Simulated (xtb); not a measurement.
# C2H10AsSi2 (SMILES CC[SiH][AsH][SiH3]) at GFN1-xTB, part 2 of 2

xtb 6.7.1. Earlier steps stand in the parts before.

## 3. The singlet cation, same level

Contents of .CHRG:

```
1
```

Contents of .UHF:

```
0
```

Contents of struc.tmol:

```
$coord
      2.193707469033     -1.812133969949      3.791640982755  c
      3.362200720934      0.138687000286      2.028337535867  c
      1.568170327259      0.236744888893     -1.133627804902  si
     -2.804655925125     -0.105106567052     -0.453704345261  as
     -4.234706169935      1.389553413960     -4.298182070461  si
      3.221340535605     -1.913158728571      5.573274773053  h
      2.216270798961     -3.680770751024      2.927866068450  h
      0.232587491419     -1.316458807459      4.210215319360  h
      5.343011644767     -0.325505324967      1.702133012234  h
      3.325313266981      1.984193533596      2.948520774992  h
      2.366787484788     -2.096877902407     -2.492114121373  h
     -2.972879344739      2.448499242416      0.803341472840  h
     -3.118388256335      3.789070955226     -5.134782723094  h
     -3.712990581448     -0.492746086996     -6.269733336283  h
     -6.985731667643      1.756009104047     -4.203166640915  h
$end
```

Launch:

```
$ xtb struc.tmol --gfn 1 --grad > out.txt 2> xtb.err
```

What it wrote:

```text
* xtb version 6.7.1
   ID    Z sym.   atoms
    1    6 c      1, 2
    2   14 si     3, 5
    3   33 as     4
    4    1 h      6-15

           -------------------------------------------------
          |                Calculation Setup                |
           -------------------------------------------------

          program call               : xtb struc.tmol --gfn 1 --grad
          coordinate file            : struc.tmol
          omp threads                :                     1

           -------------------------------------------------
          |                 G F N 1 - x T B                 |
           -------------------------------------------------

      * Hamiltonian:
        H0-scaling (s, p, d)           1.850000    2.250000    2.000000
        zeta-weighting                 0.000000
      * Dispersion:
        s8                             2.400000
        a1                             0.630000
        a2                             5.000000
        s9                             0.000000
      * Repulsion:
        kExp                           1.500000
        rExp                           1.000000
      * Coulomb:
        alpha                          2.000000
        third order                    atomic
        anisotropic                    false
      * Halogen bond correction:
        rad-scale                      1.300000
        damping                        0.440000

          ...................................................
          :                      SETUP                      :
          :.................................................:
          :  # basis functions                  58          :
          :  # atomic orbitals                  55          :
          :  # shells                           33          :
          :  # electrons                        30          :
          :  # halogen bonds                     0          :
          :  max. iterations                   250          :
          :  Hamiltonian                  GFN1-xTB          :
          :  restarted?                      false          :
          :  GBSA solvation                  false          :
          :  PC potential                    false          :
          :  electronic temp.          300.0000000     K    :
          :  accuracy                    1.0000000          :
          :  -> integral cutoff          0.2500000E+02      :
          :  -> integral neglect         0.1000000E-07      :
          :  -> SCF convergence          0.1000000E-05 Eh   :
          :  -> wf. convergence          0.2000000E-04 e    :
          :  Broyden damping             0.4000000          :
          :  net charge                          1          :
          :  unpaired electrons                  0          :
          ...................................................

 iter      E             dE          RMSdq      gap      omega  full diag
   1    -15.3202026 -0.153202E+02  0.650E+00    2.33       0.0  T
   2    -15.3636779 -0.434753E-01  0.377E+00    1.92       1.0  T
   3    -15.3496004  0.140774E-01  0.972E-01    1.97       1.0  T
   4    -15.3393418  0.102586E-01  0.774E-01    2.04       1.0  T
   5    -15.3397538 -0.411950E-03  0.799E-01    1.63       1.0  T
   6    -15.3680786 -0.283248E-01  0.944E-02    1.88       1.0  T
   7    -15.3682865 -0.207865E-03  0.488E-02    1.87       1.0  T
   8    -15.3683459 -0.594533E-04  0.142E-02    1.88       1.8  T
   9    -15.3683479 -0.195071E-05  0.802E-03    1.89       3.2  T
  10    -15.3683500 -0.213647E-05  0.992E-04    1.88      26.0  T
  11    -15.3683500 -0.222824E-07  0.399E-04    1.88      64.7  T
  12    -15.3683500 -0.490894E-08  0.334E-05    1.88     772.9  T
  13    -15.3683500 -0.140314E-10  0.395E-06    1.88    6531.5  T

   *** convergence criteria satisfied after 13 iterations ***

         #    Occupation            Energy/Eh            Energy/eV
      -------------------------------------------------------------
         1        2.0000           -0.9011070             -24.5204
       ...           ...                  ...                  ...
         9        2.0000           -0.6520851             -17.7441
        10        2.0000           -0.6406862             -17.4340
        11        2.0000           -0.6181396             -16.8204
        12        2.0000           -0.6111889             -16.6313
        13        2.0000           -0.6093251             -16.5806
        14        2.0000           -0.5882095             -16.0060
        15        2.0000           -0.5772528             -15.7078 (HOMO)
        16                         -0.5080102             -13.8237 (LUMO)
        17                         -0.4032585             -10.9732
        18                         -0.3835458             -10.4368
        19                         -0.3789709             -10.3123
        20                         -0.3586286              -9.7588
       ...                                ...                  ...
        55                          1.3926946              37.8971
      -------------------------------------------------------------
                  HL-Gap            0.0692426 Eh            1.8842 eV
             Fermi-level           -0.5426315 Eh          -14.7658 eV

 SCC (total)                   0 d,  0 h,  0 min,  0.027 sec
 SCC setup                      ...        0 min,  0.000 sec (  0.452%)
 Dispersion                     ...        0 min,  0.000 sec (  0.233%)
 classical contributions        ...        0 min,  0.000 sec (  0.105%)
 integral evaluation            ...        0 min,  0.006 sec ( 21.390%)
 iterations                     ...        0 min,  0.009 sec ( 33.575%)
 molecular gradient             ...        0 min,  0.012 sec ( 43.474%)
 printout                       ...        0 min,  0.000 sec (  0.725%)

         :::::::::::::::::::::::::::::::::::::::::::::::::::::
         ::                     SUMMARY                     ::
         :::::::::::::::::::::::::::::::::::::::::::::::::::::
         :: total energy             -15.219589608793 Eh    ::
         :: gradient norm              0.052805772832 Eh/a0 ::
         :: HOMO-LUMO gap              1.884187579018 eV    ::
         ::.................................................::
         :: SCC energy               -15.368350037412 Eh    ::
         :: -> electrostatic           0.088218864430 Eh    ::
         :: repulsion energy           0.155498259769 Eh    ::
         :: dispersion energy         -0.006737831149 Eh    ::
         :: halogen bond corr.         0.000000000000 Eh    ::
         :: add. restraining           0.000000000000 Eh    ::
         :: total charge               1.000000000000 e     ::
         :::::::::::::::::::::::::::::::::::::::::::::::::::::

           -------------------------------------------------
          |                Property Printout                |
           -------------------------------------------------

    * Orbital Energies and Occupations

         #    Occupation            Energy/Eh            Energy/eV
      -------------------------------------------------------------
         1        2.0000           -0.9011070             -24.5204
       ...           ...                  ...                  ...
         3        2.0000           -0.7835357             -21.3211
         4        2.0000           -0.7746873             -21.0803
         5        2.0000           -0.7522336             -20.4693
         6        2.0000           -0.7049830             -19.1836
         7        2.0000           -0.6793567             -18.4862
         8        2.0000           -0.6569449             -17.8764
         9        2.0000           -0.6520851             -17.7441
        10        2.0000           -0.6406862             -17.4340
        11        2.0000           -0.6181396             -16.8204
        12        2.0000           -0.6111889             -16.6313
        13        2.0000           -0.6093251             -16.5806
        14        2.0000           -0.5882095             -16.0060
        15        2.0000           -0.5772528             -15.7078 (HOMO)
        16                         -0.5080102             -13.8237 (LUMO)
        17                         -0.4032585             -10.9732
        18                         -0.3835458             -10.4368
        19                         -0.3789709             -10.3123
        20                         -0.3586286              -9.7588
        21                         -0.3426620              -9.3243
        22                         -0.3335672              -9.0768
        23                         -0.3166525              -8.6166
        24                         -0.2979097              -8.1065
        25                         -0.2806981              -7.6382
        26                         -0.2636495              -7.1743
       ...                                ...                  ...
        55                          1.3926946              37.8971
      -------------------------------------------------------------
                  HL-Gap            0.0692426 Eh            1.8842 eV
             Fermi-level           -0.5426315 Eh          -14.7658 eV

  Mulliken/CM5 charges         n(s)   n(p)   n(d)
     1c    -0.06102 -0.20791   1.010  3.051  0.000
     2c    -0.11614 -0.19070   1.036  3.080  0.000
     3si    0.50720  0.34947   1.502  1.422  0.568
     4as    0.07988  0.06565   1.785  3.077  0.058
     5si    0.33642  0.05755   1.344  1.789  0.531
     6h     0.07437  0.12576   0.926  0.000  0.000
     7h     0.05086  0.10416   0.949  0.000  0.000
     8h     0.03957  0.09358   0.960  0.000  0.000
     9h     0.08796  0.14542   0.912  0.000  0.000
    10h     0.07805  0.13540   0.922  0.000  0.000
    11h    -0.01053  0.07028   1.011  0.000  0.000
    12h     0.06480  0.13093   0.935  0.000  0.000
    13h    -0.04999  0.03394   1.050  0.000  0.000
    14h    -0.04728  0.03685   1.047  0.000  0.000
    15h    -0.03414  0.04961   1.034  0.000  0.000

Wiberg/Mayer (AO) data.
largest (>0.10) Wiberg bond orders for each atom

 ---------------------------------------------------------------------------
     #   Z sym  total        # sym  WBO       # sym  WBO       # sym  WBO
 ---------------------------------------------------------------------------
     1   6 c    3.986 --     7 h    0.976     8 h    0.973     6 h    0.967
                             2 c    0.963
     2   6 c    3.987 --     3 si   1.056     1 c    0.963    10 h    0.922
                             9 h    0.916
     3  14 si   3.609 --     4 as   1.166     2 c    1.056    11 h    0.888
                             5 si   0.160
     4  33 as   3.304 --     3 si   1.166     5 si   0.979    12 h    0.874
     5  14 si   3.931 --     4 as   0.979    14 h    0.907    15 h    0.906
                            13 h    0.905     3 si   0.160
     6   1 h    0.998 --     1 c    0.967
     7   1 h    0.999 --     1 c    0.976
     8   1 h    1.007 --     1 c    0.973
     9   1 h    0.993 --     2 c    0.916
    10   1 h    0.997 --     2 c    0.922
    11   1 h    0.996 --     3 si   0.888
    12   1 h    0.994 --     4 as   0.874
    13   1 h    0.989 --     5 si   0.905
    14   1 h    0.989 --     5 si   0.907
    15   1 h    0.988 --     5 si   0.906
 ---------------------------------------------------------------------------

Topologies differ in total number of bonds
Writing topology from bond orders to xtbtopo.mol

 dipole moment from electron density (au)
     X       Y       Z
   0.6540   0.8967  -0.7832  total (Debye):    3.453

           -------------------------------------------------
          | TOTAL ENERGY              -15.219589608793 Eh   |
          | GRADIENT NORM               0.052805772832 Eh/α |
          | HOMO-LUMO GAP               1.884187579018 eV   |
           -------------------------------------------------

------------------------------------------------------------------------
------------------------------------------------------------------------
 total:
 * wall-time:     0 d,  0 h,  0 min,  0.038 sec
 *  cpu-time:     0 d,  0 h,  0 min,  0.038 sec
 * ratio c/w:     1.000 speedup
 SCF:
 * wall-time:     0 d,  0 h,  0 min,  0.027 sec
 *  cpu-time:     0 d,  0 h,  0 min,  0.027 sec
 * ratio c/w:     1.000 speedup
```

Standard error:

```text
normal termination of xtb
```

Wall time 0.059 s (1 thread of Intel Xeon Platinum 8259CL at 2.50GHz (Skylake/Cascade Lake), shared host).

## 4. Results

The summary covers parts 1 to 2.

Level: GFN1-xTB.

| quantity | value |
| --- | --- |
| doublet C2H10AsSi2: total energy | -15.63395 Eh |
| doublet C2H10AsSi2: dipole moment | 1.57 D |
| doublet C2H10AsSi2: HOMO energy (partly filled) | -8.80 eV |
| doublet C2H10AsSi2: LUMO energy | -6.06 eV |
| doublet C2H10AsSi2: dispersion energy | -17.69 kJ/mol |
| doublet C2H10AsSi2: largest force on an atom | 0.625 eV/Å |
| singlet cation: total energy | -15.21959 Eh |
| singlet cation: HOMO energy | -15.71 eV |
| singlet cation: LUMO energy | -13.82 eV |
| singlet cation: HOMO–LUMO gap | 1.88 eV |
| singlet cation: dispersion energy | -17.69 kJ/mol |
| singlet cation: largest force on an atom | 1.938 eV/Å |
| vertical ionisation energy (to the singlet cation) | 11.275 eV |

What this shows: Removing an electron at fixed nuclei costs 11.28 eV (260 kcal/mol). The largest force (doublet C2H10AsSi2) is 0.63 eV/Å: the shape isn't a stationary point for this species at this level. Only the singlet of the ionised species was computed; a triplet could lie lower. xTB total energies overstate such differences by several eV unless an empirical shift is taken off; none is applied here.
